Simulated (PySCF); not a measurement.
**C6H8F2O: runs on many settings**

Which settings matter for C6H8F2O (`FC(F)[C@H]1CCC=CO1`)?

Programs: PySCF 2.14.0, with density-fitted response routines of our own. Each step states its level of theory. These are calculated values for one molecule in the gas phase, unless marked as measured. Atoms are numbered from 0 throughout.

### 1 The starting structure

17 atoms, charge 0, multiplicity 1; geometry from: GFN2-xTB.

Bonds of the start (Å): F0–C1 1.35, C1–F2 1.35, C1–C3 1.54, C3–C4 1.53, C4–C5 1.53, C5–C6 1.50, C6–C7 1.33, C7–O8 1.37, O8–C3 1.41, C1–H9 1.10, C3–H10 1.10, C4–H11 1.09, C4–H12 1.09, C5–H13 1.09, C5–H14 1.09, C6–H15 1.08, C7–H16 1.08.

### 2 Shielding tensors: PW91/pcSseg-1

Job settings and geometry (Å):

```
{"job": {"kind": "nmr", "xc": "PW91", "basis": "pcSseg-1", "pop": true, "scf": {"damp": 0.3}, "grid": 4}, "charge": 0, "multiplicity": 1}
F      2.606104     1.384816     0.451069
C      1.701490     0.379782     0.446116
F      2.413699    -0.764558     0.307475
C      0.701705     0.560197    -0.710578
C     -0.024913    -0.749369    -1.027772
C     -0.859384    -1.188925     0.174598
C     -1.591271    -0.001529     0.724571
C     -1.244156     1.238628     0.411205
O     -0.192588     1.599552    -0.381314
H      1.211225     0.365453     1.430535
H      1.262342     0.917470    -1.582304
H     -0.682228    -0.561268    -1.878483
H      0.700155    -1.512436    -1.307493
H     -1.576884    -1.952110    -0.132674
H     -0.221959    -1.640306     0.941688
H     -2.434087    -0.176674     1.371119
H     -1.776249     2.113307     0.752331
```

With the program's defaults for keys left out, this is: GIAO PW91/pcSseg-1 NMR shielding, non-relativistic, gas phase.

Run with:

```bash
OMP_NUM_THREADS=1 python probes_run.py task.json out
```

This one command runs all jobs of the session in turn.

The program printed:

```text
damping 0.30 in the first 6 cycles
final grid: 383248 points
cycle   1  E = -507.9711065355  dE =  1.192e+00  |g| = 9.219e-01  |ddm| = 3.729e+00
cycle   2  E = -508.0001799308  dE = -2.907e-02  |g| = 8.649e-01  |ddm| = 1.207e+00
cycle   3  E = -507.9968679412  dE =  3.312e-03  |g| = 8.858e-01  |ddm| = 1.068e+00
cycle   4  E = -507.9642865618  dE =  3.258e-02  |g| = 9.855e-01  |ddm| = 1.158e+00
cycle   5  E = -507.9255394369  dE =  3.875e-02  |g| = 1.109e+00  |ddm| = 1.299e+00
cycle   6  E = -506.7320856333  dE =  1.193e+00  |g| = 2.670e+00  |ddm| = 2.932e+00
cycle   7  E = -503.6725410493  dE =  3.060e+00  |g| = 5.037e+00  |ddm| = 4.735e+00
cycle   8  E = -507.9696852799  dE = -4.297e+00  |g| = 8.942e-01  |ddm| = 3.124e+00
cycle   9  E = -507.9131161113  dE =  5.657e-02  |g| = 8.818e-01  |ddm| = 1.047e+00
cycle  10  E = -508.1240291539  dE = -2.109e-01  |g| = 7.760e-02  |ddm| = 7.942e-01
cycle  11  E = -508.1242165395  dE = -1.874e-04  |g| = 6.882e-02  |ddm| = 8.713e-02
cycle  12  E = -508.1250368645  dE = -8.203e-04  |g| = 1.288e-02  |ddm| = 4.878e-02
cycle  13  E = -508.1250649732  dE = -2.811e-05  |g| = 5.277e-03  |ddm| = 1.318e-02
cycle  14  E = -508.1250702093  dE = -5.236e-06  |g| = 1.437e-03  |ddm| = 4.228e-03
cycle  15  E = -508.1250706316  dE = -4.223e-07  |g| = 1.792e-04  |ddm| = 1.225e-03
cycle  16  E = -508.1250706362  dE = -4.545e-09  |g| = 1.012e-04  |ddm| = 2.106e-04
cycle  17  E = -508.1250706379  dE = -1.737e-09  |g| = 2.487e-05  |ddm| = 8.526e-05
cycle  18  E = -508.1250706380  dE = -5.707e-11  |g| = 1.478e-05  |ddm| = 2.826e-05
converged SCF energy = -508.1250706380

GIAO shielding tensors (ppm)
atom      isotropic    diamagn.    paramagn.     s11        s22        s33       span
  0 F      295.316     470.025    -174.709    199.324    325.277    361.348    162.023
  1 C       57.624     244.569    -186.944     34.202     59.520     79.150     44.948
  2 F      306.321     472.864    -166.543    207.222    326.204    385.536    178.314
  3 C       99.788     250.182    -150.394     80.596     95.546    123.224     42.628
  4 C      155.705     249.186     -93.481    143.392    156.238    167.485     24.092
  5 C      159.354     247.505     -88.151    145.706    160.330    172.027     26.321
  6 C       76.008     256.204    -180.196    -18.317     88.612    157.730    176.046
  7 C       32.796     248.940    -216.144    -67.415     63.083    102.721    170.136
  8 O      204.148     396.883    -192.735    101.567    193.583    317.294    215.728
  9 H       25.098      29.643      -4.545     22.737     25.756     26.800      4.063
 10 H       27.230      30.418      -3.188     25.016     26.475     30.199      5.183
 11 H       29.779      30.656      -0.876     25.415     27.725     36.197     10.782
 12 H       29.419      30.733      -1.314     25.945     28.151     34.161      8.217
 13 H       29.557      29.014       0.543     24.996     27.454     36.220     11.224
 14 H       29.291      30.470      -1.179     25.553     27.710     34.611      9.058
 15 H       26.710      30.793      -4.083     24.285     27.356     28.490      4.204
 16 H       25.108      29.457      -4.349     22.174     26.122     27.027      4.853
```

Wall time 99 s (1 thread of Arm Neoverse V1, shared host); peak memory 0.79 GiB.

Shifts follow as δ = σ(reference) − σ, with reference shieldings (ppm) from runs at the same level and on the same kind of geometry: ¹H TMS 31.65, ¹³C TMS 181.5, ¹⁹F CFCl3 137.4, ¹⁷O H2O 336.1. The references are single molecules in the gas phase, so shifts against H2O, NH3, PH3, H3PO4 or CFCl3 are not on the usual liquid scales and can be off by tens of ppm.

| atoms | environment | σ (ppm) | δ (ppm) |
| --- | --- | --- | --- |
| C7 | alkene carbon bearing oxygen | 32.8 | 148.7 |
| C1 | sp3 CH bonded to 2 F | 57.6 | 123.8 |
| C6 | β carbon of an enol-ether or enamine type C=C | 76.0 | 105.5 |
| C3 | sp3 CH bonded to O | 99.8 | 81.7 |
| C4 | sp3 CH2 in a ring | 155.7 | 25.8 |
| C5 | allylic sp3 CH2 | 159.4 | 22.1 |
| H9 | hydrogen on an sp3 CH bonded to 2 F | 25.10 | 6.55 |
| H16 | hydrogen on an alkene carbon bearing oxygen | 25.11 | 6.54 |
| H15 | hydrogen on a β carbon of an enol-ether or enamine type C=C | 26.71 | 4.94 |
| H10 | hydrogen on an sp3 CH bonded to O | 27.23 | 4.42 |
| H14 | hydrogen on an allylic sp3 CH2 | 29.29 | 2.36 |
| H12 | hydrogen on an sp3 CH2 in a ring | 29.42 | 2.23 |
| H13 | hydrogen on an allylic sp3 CH2 | 29.56 | 2.10 |
| H11 | hydrogen on an sp3 CH2 in a ring | 29.78 | 1.87 |
| F0 | fluorine of a CF2 group | 295.3 | -157.9 |
| F2 | fluorine of a CF2 group | 306.3 | -168.9 |
| O8 | ether oxygen | 204.1 | 132.0 |

Charges from the same density, by scheme (e):

| atoms | Mulliken | IAO | Hirshfeld | ESP fit |
| --- | --- | --- | --- | --- |
| F0 | -0.26 | -0.28 | -0.10 | -0.21 |
| C1 | 0.54 | 0.41 | 0.13 | 0.26 |
| F2 | -0.27 | -0.29 | -0.09 | -0.18 |
| C3 | -0.07 | 0.04 | 0.03 | 0.30 |
| C4 | -0.13 | -0.28 | -0.07 | -0.43 |
| C5 | -0.16 | -0.27 | -0.06 | 0.29 |
| C6 | -0.23 | -0.25 | -0.08 | -0.43 |
| C7 | 0.18 | 0.01 | 0.01 | 0.06 |
| O8 | -0.41 | -0.31 | -0.10 | -0.34 |

Mayer bond orders: F0–C1 1.00, C1–F2 0.98, C1–C3 0.94, C3–C4 1.02, C4–C5 1.05, C5–C6 1.05, C6–C7 1.80, C7–O8 1.05, O8–C3 0.91.

Ring of atoms C3, C4, C5, C6, C7, O8: NICS(0) -1.1, NICS(1) -1.5, NICS(1)zz -0.3 ppm (means of both faces).

### 3 J couplings: CAM-B3LYP/IGLO-II

The job, as its differences from that of step 2:

```diff
@@ -1,2 +1,2 @@
-{"job": {"kind": "nmr", "xc": "PW91", "basis": "pcSseg-1", "pop": true, "scf": {"damp": 0.3}, "grid": 4}, "charge": 0, "multiplicity": 1}
+{"job": {"kind": "j", "xc": "CAM-B3LYP", "basis": "IGLO-II", "scf": {"level_shift": 0.3}}, "charge": 0, "multiplicity": 1}
 F      2.606104     1.384816     0.451069
```

Method: CAM-B3LYP/IGLO-II indirect spin-spin coupling, non-relativistic, gas phase.

The program printed:

```text
final grid: 144640 points
cycle   1  E = -508.0664134079  dE =  1.754e+00  |g| = 1.074e+00  |ddm| = 3.169e+00
cycle   2  E = -508.1775815711  dE = -1.112e-01  |g| = 9.060e-01  |ddm| = 9.506e-01
cycle   3  E = -508.2819085213  dE = -1.043e-01  |g| = 1.729e-01  |ddm| = 2.936e-01
cycle   4  E = -508.2875465981  dE = -5.638e-03  |g| = 3.319e-02  |ddm| = 1.098e-01
cycle   5  E = -508.2878242532  dE = -2.777e-04  |g| = 8.535e-03  |ddm| = 3.808e-02
cycle   6  E = -508.2878539594  dE = -2.971e-05  |g| = 3.582e-03  |ddm| = 1.470e-02
cycle   7  E = -508.2878594442  dE = -5.485e-06  |g| = 1.428e-03  |ddm| = 6.418e-03
cycle   8  E = -508.2878605606  dE = -1.116e-06  |g| = 5.926e-04  |ddm| = 3.186e-03
cycle   9  E = -508.2878607767  dE = -2.161e-07  |g| = 2.389e-04  |ddm| = 1.445e-03
cycle  10  E = -508.2878608218  dE = -4.504e-08  |g| = 9.001e-05  |ddm| = 7.301e-04
cycle  11  E = -508.2878608303  dE = -8.554e-09  |g| = 4.036e-05  |ddm| = 3.463e-04
cycle  12  E = -508.2878608321  dE = -1.816e-09  |g| = 1.991e-05  |ddm| = 1.689e-04
cycle  13  E = -508.2878608326  dE = -4.410e-10  |g| = 9.107e-06  |ddm| = 8.766e-05
level shift removed, Fock matrix diagonalised once more
converged SCF energy = -508.2878608326

Indirect spin-spin couplings (Hz)
  i      j    bonds     total        FC       PSO       DSO        SD
  0 F    1 C    1   -314.565  -315.709   -12.424     1.142    12.426
  0 F    2 F    2    239.464    59.771   104.004    -0.366    76.055
  0 F    3 C    2     23.464    23.191    -1.287     0.173     1.388
  0 F    4 C    3      5.506     5.040     0.372    -0.266     0.360
  0 F    5 C    4     -0.644    -0.608     0.189    -0.230     0.005
  0 F    6 C    5      0.184     0.181     0.241    -0.195    -0.044
  0 F    8 O    3      1.447     0.747     0.364    -0.047     0.383
  0 F    9 H    2     57.562    60.480     0.917    -0.493    -3.341
  0 F   10 H    3     17.004    17.568    -0.637     0.727    -0.654
  0 F   11 H    4      1.739     1.735     1.173    -1.307     0.138
  0 F   12 H    4     -1.631    -1.013     0.566    -1.003    -0.182
  0 F   14 H    5     -0.484    -0.166     0.320    -0.754     0.116
  0 F   16 H    5      0.155    -0.012     0.938    -0.685    -0.086
  1 C    2 F    1   -311.490  -315.564    -9.986     1.163    12.897
  1 C    9 H    1    174.526   174.190    -1.370     1.706         -
  1 C   10 H    2     -7.196    -7.233    -0.253     0.290         -
  1 C   11 H    3      7.494     7.478     0.286    -0.271         -
  1 C   12 H    3      0.509     0.507    -0.198     0.200         -
  1 C   13 H    4      0.447     0.443     0.209    -0.205         -
  1 C   14 H    4      0.544     0.444    -0.378     0.478         -
  1 C   16 H    4     -0.379    -0.374     0.138    -0.143         -
  2 F    3 C    2     22.913    25.914    -3.765     0.192     0.572
  2 F    4 C    3      3.338     4.087    -0.893     0.202    -0.058
  2 F    5 C    4      0.322    -0.209     0.571     0.094    -0.134
  2 F    8 O    3      2.963     3.909     0.533     0.161    -1.640
  2 F    9 H    2     56.198    58.870     1.072    -0.475    -3.269
  2 F   10 H    3     -1.642    -1.379     0.137    -0.177    -0.223
  2 F   11 H    4      3.006     3.026     1.221    -1.131    -0.110
  2 F   12 H    4      4.961     5.407    -1.886     1.634    -0.195
  2 F   14 H    5      0.888     0.197    -0.500     1.291    -0.100
  2 F   16 H    5      0.489     0.571     1.139    -1.248     0.027
  3 C    9 H    2      2.502     2.552    -0.245     0.194         -
  3 C   10 H    1    144.523   143.733    -0.672     1.462         -
  3 C   11 H    2     -5.175    -5.118    -0.255     0.197         -
  3 C   12 H    2     -0.888    -0.940    -0.142     0.194         -
  3 C   13 H    3      6.126     6.153     0.286    -0.312         -
  3 C   14 H    3      0.647     0.669    -0.126     0.103         -
  3 C   16 H    3      6.480     6.552     0.442    -0.514         -
  4 C    9 H    3      0.188     0.177    -0.017     0.028         -
  4 C   10 H    2     -2.073    -1.974    -0.163     0.063         -
  4 C   11 H    1    126.142   124.557     0.504     1.081         -
  4 C   12 H    1    128.929   127.427     0.413     1.089         -
  4 C   13 H    2     -2.931    -2.941     0.031    -0.021         -
  4 C   14 H    2     -4.323    -4.368     0.023     0.022         -
  4 C   15 H    3      5.107     5.151     0.344    -0.388         -
  4 C   16 H    4     -0.779    -0.707     0.326    -0.397         -
  5 C    9 H    4      0.279     0.198    -0.277     0.358         -
  5 C   10 H    3      5.728     5.765     0.340    -0.377         -
  5 C   11 H    2     -3.258    -3.277     0.026    -0.006         -
  5 C   12 H    2     -3.527    -3.541     0.032    -0.018         -
  5 C   13 H    1    126.076   124.485     0.629     0.962         -
  5 C   14 H    1    124.465   122.822     0.596     1.048         -
  5 C   15 H    2      2.177     2.285     0.092    -0.199         -
  5 C   16 H    3      6.593     6.727     0.324    -0.459         -
  6 C   10 H    4     -0.743    -0.548     0.211    -0.406         -
  6 C   11 H    3      0.859     0.890    -0.072     0.041         -
  6 C   12 H    3      7.379     7.453     0.302    -0.376         -
  6 C   13 H    2     -7.090    -7.078     0.018    -0.031         -
  6 C   14 H    2     -6.512    -6.549     0.031     0.005         -
  6 C   15 H    1    157.738   156.550     0.215     0.973         -
  6 C   16 H    2      7.506     8.754    -0.842    -0.406         -
  7 C   10 H    3      6.228     6.348     0.405    -0.525         -
  7 C   11 H    4     -0.401    -0.303    -0.153     0.055         -
  7 C   12 H    4     -0.255    -0.098     0.238    -0.395         -
  7 C   13 H    3      5.091     5.124     0.323    -0.357         -
  7 C   14 H    3      4.723     4.842     0.095    -0.214         -
  7 C   15 H    2      7.328     8.938    -1.319    -0.291         -
  7 C   16 H    1    178.958   178.338    -0.490     1.110         -
  8 O    9 H    3     -1.228    -1.154     0.053    -0.126         -
  8 O   10 H    2    -12.446   -11.960    -0.415    -0.071         -
  8 O   11 H    3     -0.779    -0.645    -0.077    -0.057         -
  8 O   12 H    3     -2.407    -2.492    -0.142     0.228         -
  8 O   13 H    4     -0.865    -0.947    -0.111     0.192         -
  8 O   14 H    4     -0.934    -0.913    -0.145     0.124         -
  8 O   15 H    3     -2.008    -2.718     0.434     0.275         -
  8 O   16 H    2    -22.954   -23.061     0.049     0.058         -
  9 H   10 H    3      6.149     6.334     2.202    -2.387         -
  9 H   11 H    4     -0.321    -0.216     1.451    -1.557         -
  9 H   14 H    5      0.357     0.112    -2.310     2.555         -
 10 H   11 H    3      3.957     3.981    -0.353     0.330         -
 10 H   12 H    3      2.331     2.342    -0.227     0.216         -
 10 H   13 H    4      0.931     1.036     1.521    -1.626         -
 10 H   14 H    4     -0.629    -0.477     1.388    -1.540         -
 10 H   15 H    5      0.310     0.497     1.678    -1.865         -
 10 H   16 H    4     -0.274    -0.157     1.814    -1.932         -
 11 H   12 H    2    -13.336   -13.383     1.787    -1.740         -
 11 H   13 H    3      5.742     5.795    -0.331     0.278         -
 11 H   14 H    3     11.696    11.836     2.295    -2.435         -
 11 H   15 H    4     -0.544    -0.416     1.097    -1.225         -
 12 H   13 H    3      1.268     1.381     0.393    -0.506         -
 12 H   14 H    3      5.870     5.882    -0.445     0.434         -
 12 H   15 H    4      0.944     1.042     1.644    -1.742         -
 12 H   16 H    5      0.543     0.723     1.717    -1.897         -
 13 H   14 H    2    -17.294   -17.334     1.808    -1.768         -
 13 H   15 H    3      6.262     6.316     0.099    -0.154         -
 13 H   16 H    4     -1.939    -1.791     1.512    -1.661         -
 14 H   15 H    3      2.460     2.570     0.742    -0.852         -
 14 H   16 H    4     -3.429    -3.258     1.452    -1.623         -
 15 H   16 H    3      7.278     7.625     0.086    -0.433         -
```

It took 93 s on 1 thread of Arm Neoverse V1, shared host; peak memory 1.2 GiB.

A choice of the couplings up to four bonds, sorted by the number of bonds; isotopes 13C, 19F, 1H, 17O:

| pair | bonds | J (Hz) | Fermi contact (Hz) | dihedral (°) |
| --- | --- | --- | --- | --- |
| F0–C1 | 1 | -314.6 | -315.7 | – |
| C1–F2 | 1 | -311.5 | -315.6 | – |
| C7–H16 | 1 | 179.0 | 178.3 | – |
| C1–H9 | 1 | 174.5 | 174.2 | – |
| C6–H15 | 1 | 157.7 | 156.6 | – |
| C3–H10 | 1 | 144.5 | 143.7 | – |
| C4–H12 | 1 | 128.9 | 127.4 | – |
| C4–H11 | 1 | 126.1 | 124.6 | – |
| C5–H13 | 1 | 126.1 | 124.5 | – |
| F0–F2 | 2 | 239.5 | 59.8 | – |
| F0–H9 | 2 | 57.6 | 60.5 | – |
| F2–H9 | 2 | 56.2 | 58.9 | – |
| F0–C3 | 2 | 23.5 | 23.2 | – |
| O8–H16 | 2 | -23.0 | -23.1 | – |
| F2–C3 | 2 | 22.9 | 25.9 | – |
| H13–H14 | 2 | -17.3 | -17.3 | – |
| H11–H12 | 2 | -13.3 | -13.4 | – |
| O8–H10 | 2 | -12.4 | -12.0 | – |
| F0–H10 | 3 | 17.0 | 17.6 | 40 |
| H11–H14 | 3 | 11.7 | 11.8 | 165 |
| C1–H11 | 3 | 7.5 | 7.5 | -178 |
| C6–H12 | 3 | 7.4 | 7.5 | 166 |
| H15–H16 | 3 | 7.3 | 7.6 | -1 |
| C5–H16 | 3 | 6.6 | 6.7 | 177 |
| C3–H16 | 3 | 6.5 | 6.6 | 170 |
| H13–H15 | 3 | 6.3 | 6.3 | 42 |
| C7–H10 | 3 | 6.2 | 6.3 | 162 |
| F2–H12 | 4 | 5.0 | 5.4 | – |
| H14–H16 | 4 | -3.4 | -3.3 | – |
| F2–H11 | 4 | 3.0 | 3.0 | – |
| H13–H16 | 4 | -1.9 | -1.8 | – |
| F0–H11 | 4 | 1.7 | 1.7 | – |
| F0–H12 | 4 | -1.6 | -1.0 | – |

The spin-dipole term was solved for some atoms only; pairs without it lack that part.

The response was solved for the nuclei of F, H alone, so couplings that need other nuclei can be missing.

Quadrupole couplings from the field gradients of the same density:

| atom | isotope | eQq/h (MHz) | η |
| --- | --- | --- | --- |
| O8 | 17O | -11.2 | 0.73 |

Shifts (PW91/pcSseg-1, unscaled) and these couplings together give the proton spectrum at 400 MHz below.

¹H NMR δ 6.55 (ddd, J = 57.6, 56.2, 6.1 Hz, 1H), 6.54 (ddd, J = 7.3, 3.4, 1.9 Hz, 1H), 4.94 (ddd, J = 7.3, 6.3, 2.5 Hz, 1H), 4.42 (m, 1H), 2.36 (m, 1H), 2.23 (m, 1H), 2.10 (dtt, J = 17.3, 6.0, 1.6 Hz, 1H), 1.87 (m, 1H).

(Continued in part 2 of 2.)
